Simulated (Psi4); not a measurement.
# CH5BN2 (SMILES NC1BN1): B3LYP/6-31G(d) (Cartesian functions)

What is the vertical singlet–triplet gap of CH5BN2 at B3LYP/6-31G* (Cartesian functions)? 

The results are computed with Psi4 1.11.

2 further runs of the same task are left out: 2 that didn't finish. Runs told in other sessions of the task aren't counted.

### Step 1. The structure to begin with

CH5BN2 has 9 atoms, charge 0, and is taken as a singlet. As SMILES, `NC1BN1`. The shape is that of a PBE0-D4/def2-TZVP optimisation. This is one conformer, not always the lowest.

Bond lengths: N1–C2 1.431 Å, C2–B3 1.561 Å, C2–N4 1.467 Å, B3–N4 1.341 Å, N1–H5 1.010 Å, N1–H6 1.010 Å, C2–H7 1.092 Å, B3–H8 1.184 Å, N4–H9 1.004 Å. Some angles: N1–C2–B3 121.1°, N1–C2–N4 117.3°, B3–C2–N4 52.5°, C2–B3–N4 60.2°, C2–N4–B3 67.4°, N1–C2–H7 115.1°, B3–C2–H7 121.0°, N4–C2–H7 113.6°, C2–N1–H5 112.4°, C2–N1–H6 112.7°.

### Step 2. Energy and gradient at B3LYP/6-31G(d) (Cartesian functions)

File input.in:

```
memory 2200 MB

molecule m {
  N      0.142900     1.194400    -0.640600
  C     -0.364200    -0.077200    -0.222300
  B      0.591200    -1.194100     0.303200
  N     -0.130500    -0.469900     1.171500
  H      0.784000     1.117400    -1.417000
  H     -0.589900     1.842600    -0.892400
  H     -1.366400    -0.317200    -0.582700
  H      1.414200    -2.039000     0.194700
  H     -0.392800    -0.103200     2.068300
  symmetry c1
}

set {
  puream               false
  e_convergence        1e-09
  d_convergence        1e-08
  scf_type             pk
  dft_radial_points    99
  dft_spherical_points 590
}

gradient('b3lyp/6-31G*')
print_variables()
```

Launch:

```
$ psi4 -n 1 input.in input.out
```

input.out:

```text
[...]
  Running in c1 symmetry.
[...]
  Nuclear repulsion =  109.448343715886125
[...]
  Multiplicity = 1
[...]
  Nalpha       = 15
  Nbeta        = 15
[...]
    Number of basis functions: 70
[...]
   @RKS iter   1:  -175.07841945907683   -3.36189e-02   1.23971e-02 DIIS/ADIIS
[...]
   @RKS iter  12:  -175.42799377623558   -1.39266e-12   4.11005e-09 DIIS
[...]
    Orbital Energies [Eh]
    ---------------------
    Doubly Occupied:
       1A    -14.329218     2A    -14.304595     3A    -10.217130
       4A     -6.744810     5A     -0.925288     6A     -0.845780
       7A     -0.631871     8A     -0.540950     9A     -0.481287
      10A     -0.451189    11A     -0.431097    12A     -0.354619
      13A     -0.281685    14A     -0.264197    15A     -0.227379
[...]
  @RKS Final Energy:  -175.42799377623558
   => Energetics <=
    Nuclear Repulsion Energy =            109.4483437158861250
    One-Electron Energy =                -453.0177004053552423
    Two-Electron Energy =                 188.5507643020299611
    DFT Exchange-Correlation Energy =     -20.4094013887963968
    Empirical Dispersion Energy =           0.0000000000000000
    VV10 Nonlocal Energy =                  0.0000000000000000
    Total Energy =                       -175.4279937762355814
[...]
 Multipole Moments:
 ------------------------------------------------------------------------------------
     Multipole            Electronic (a.u.)      Nuclear  (a.u.)        Total (a.u.)
 ------------------------------------------------------------------------------------
 L = 1.  Multiply by 2.5417464519 to convert [e a0] to [Debye]
 Dipole X            :          0.4586957           -0.8489416           -0.3902459
 Dipole Y            :         -1.6213943            1.8335889            0.2121946
 Dipole Z            :          1.2890814           -1.3772831           -0.0882017
 Magnitude           :                                                    0.4528774
[...]
  -Total Gradient:
     Atom            X                  Y                   Z
    ------   -----------------  -----------------  -----------------
       1       -0.003429372066    -0.004231116163    -0.004150989413
       2        0.003175095723     0.000848202342     0.005510111961
       3       -0.005719845697     0.005801230627     0.001901308879
       4        0.000741313302     0.002027403480    -0.006130358405
       5       -0.002262379750     0.000268644754     0.004221212102
       6        0.003415878665    -0.003191749465     0.002252015275
       7        0.002996341877     0.000305602858     0.000842620410
       8       -0.000397646669     0.000537058639     0.000066519560
       9        0.001480214824    -0.002366215351    -0.004510944557
[...]
```

Wall time 19 s (1 thread of Intel Xeon Platinum 8124M at 3.00GHz (Skylake/Cascade Lake), shared host); peak memory 1.2 GiB.

### Step 3. The triplet, same level

File ch5bn2.py:

```python
import psi4

psi4.set_memory(2200000000)
psi4.set_num_threads(1)
psi4.core.set_output_file('output.dat', False)

molecule = psi4.geometry("""
0 3
N      0.142900     1.194400    -0.640600
C     -0.364200    -0.077200    -0.222300
B      0.591200    -1.194100     0.303200
N     -0.130500    -0.469900     1.171500
H      0.784000     1.117400    -1.417000
H     -0.589900     1.842600    -0.892400
H     -1.366400    -0.317200    -0.582700
H      1.414200    -2.039000     0.194700
H     -0.392800    -0.103200     2.068300
symmetry c1
""")

psi4.set_options({
    'reference': 'uks',
    'puream': False,
    'e_convergence': 1e-09,
    'd_convergence': 1e-08,
    'scf_type': 'pk',
    'dft_radial_points': 99,
    'dft_spherical_points': 590,
    'maxiter': 100,
})

e_tot, wfn = psi4.gradient('b3lyp/6-31G*', return_wfn=True)
psi4.oeprop(wfn, 'DIPOLE', 'MULLIKEN_CHARGES', 'MAYER_INDICES')
print('gradient / Eh bohr^-1')
print(e_tot.np.round(6))
print(f'energy = {wfn.energy():.10f} Eh')
for k, v in sorted(psi4.core.scalar_variables().items()):
    print(f'{k:45s} {v:18.10f}')
```

Launch:

```
$ python ch5bn2.py
```

output.dat:

```text
[...]
  Running in c1 symmetry.
[...]
  Nuclear repulsion =  109.448343715886125
[...]
  Multiplicity = 3
[...]
  Nalpha       = 16
  Nbeta        = 14
[...]
    Number of basis functions: 70
[...]
   @UKS iter   1:  -174.86329826432262    1.81502e-01   1.15402e-02 ADIIS/DIIS
[...]
   @UKS iter  20:  -175.22464929315566   -2.27374e-12   4.54959e-09 DIIS
[...]
   @S^2 Observed:                2.005974045E+00
[...]
  @UKS Final Energy:  -175.22464929315566
   => Energetics <=
    Nuclear Repulsion Energy =            109.4483437158861250
    One-Electron Energy =                -452.1733815814246782
    Two-Electron Energy =                 187.8814700854809701
    DFT Exchange-Correlation Energy =     -20.3810815130981062
    Empirical Dispersion Energy =           0.0000000000000000
    VV10 Nonlocal Energy =                  0.0000000000000000
    Total Energy =                       -175.2246492931556645
  UHF NO Occupations:
  HONO-2 :   14  A 1.9987201
  HONO-1 :   15  A 1.0000000
[...]
  -Total Gradient:
     Atom            X                  Y                   Z
    ------   -----------------  -----------------  -----------------
       1        0.017245108903     0.004532315327    -0.016993630831
       2        0.006374974983    -0.033328478091     0.012881356909
       3       -0.087616218943     0.093267367381     0.060338941201
       4        0.075400783663    -0.048053010381    -0.068071792771
       5       -0.013856335911     0.002806092109    -0.005857093852
       6        0.008578207708    -0.007596336296     0.005982898379
       7        0.001405553246     0.009608930854     0.003908353216
       8        0.005568920205     0.001706337821     0.007494346550
       9       -0.013101543308    -0.022944170763     0.000318178227
[...]
 Multipole Moments:
 ------------------------------------------------------------------------------------
     Multipole            Electronic (a.u.)      Nuclear  (a.u.)        Total (a.u.)
 ------------------------------------------------------------------------------------
 L = 1.  Multiply by 2.5417464519 to convert [e a0] to [Debye]
 Dipole X            :         -0.0600667           -0.8489416           -0.9090083
 Dipole Y            :         -0.7141159            1.8335889            1.1194730
 Dipole Z            :          1.2430084           -1.3772831           -0.1342747
 Magnitude           :                                                    1.4482906
[...]
```

The script printed:

```text
gradient / Eh bohr^-1
[[ 0.017245  0.004532 -0.016994]
 [ 0.006375 -0.033328  0.012881]
 [-0.087616  0.093267  0.060339]
 [ 0.075401 -0.048053 -0.068072]
 [-0.013856  0.002806 -0.005857]
 [ 0.008578 -0.007596  0.005983]
 [ 0.001406  0.009609  0.003908]
 [ 0.005569  0.001706  0.007494]
 [-0.013102 -0.022944  0.000318]]
energy = -175.2246492932 Eh
CURRENT ENERGY                                   -175.2246492932
CURRENT REFERENCE ENERGY                         -175.2246492932
DD SOLVATION ENERGY                                 0.0000000000
DFT FUNCTIONAL TOTAL ENERGY                      -175.2246492932
DFT TOTAL ENERGY                                 -175.2246492932
DFT VV10 ENERGY                                     0.0000000000
DFT XC ENERGY                                     -20.3810815131
GRID ELECTRONS ALPHA                               16.0000000758
GRID ELECTRONS BETA                                14.0000000849
GRID ELECTRONS TOTAL                               30.0000001607
NUCLEAR REPULSION ENERGY                          109.4483437159
ONE-ELECTRON ENERGY                              -452.1733815814
PCM POLARIZATION ENERGY                             0.0000000000
PE ENERGY                                           0.0000000000
SCF ITERATION ENERGY                             -175.2246492932
SCF ITERATIONS                                     20.0000000000
SCF TOTAL ENERGY                                 -175.2246492932
TWO-ELECTRON ENERGY                               187.8814700855
XC GRID RADIAL POINTS                              99.0000000000
XC GRID SPHERICAL POINTS                          590.0000000000
XC GRID TOTAL POINTS                           495781.0000000000
```

Wall time 44 s (1 thread of Intel Xeon Platinum 8124M at 3.00GHz (Skylake/Cascade Lake), shared host); peak memory 1.2 GiB.

### Step 4. Outcome

At B3LYP/6-31G* (Cartesian functions):

| quantity | value |
| --- | --- |
| singlet: total energy | -175.42799 Eh |
| singlet: dipole moment | 1.15 D |
| singlet: HOMO energy | -6.19 eV |
| singlet: LUMO energy | 0.69 eV |
| singlet: HOMO–LUMO gap | 6.88 eV |
| singlet: largest force on an atom | 0.430 eV/Å |
| triplet: total energy | -175.22465 Eh |
| triplet: dipole moment | 3.68 D |
| triplet: HOMO energy (highest over α and β) | -1.38 eV |
| triplet: ⟨S²⟩ | 2.006 |
| triplet: largest force on an atom | 7.275 eV/Å |
| vertical energy of the triplet above the singlet | 5.533 eV |

**Reading.** At this shape the triplet lies 5.53 eV (128 kcal/mol) above the singlet. The largest force (singlet) is 0.43 eV/Å: the shape isn't a stationary point for this species at this level. Mulliken charges (triplet) run from -0.66 on N1 to +0.35 on H5.
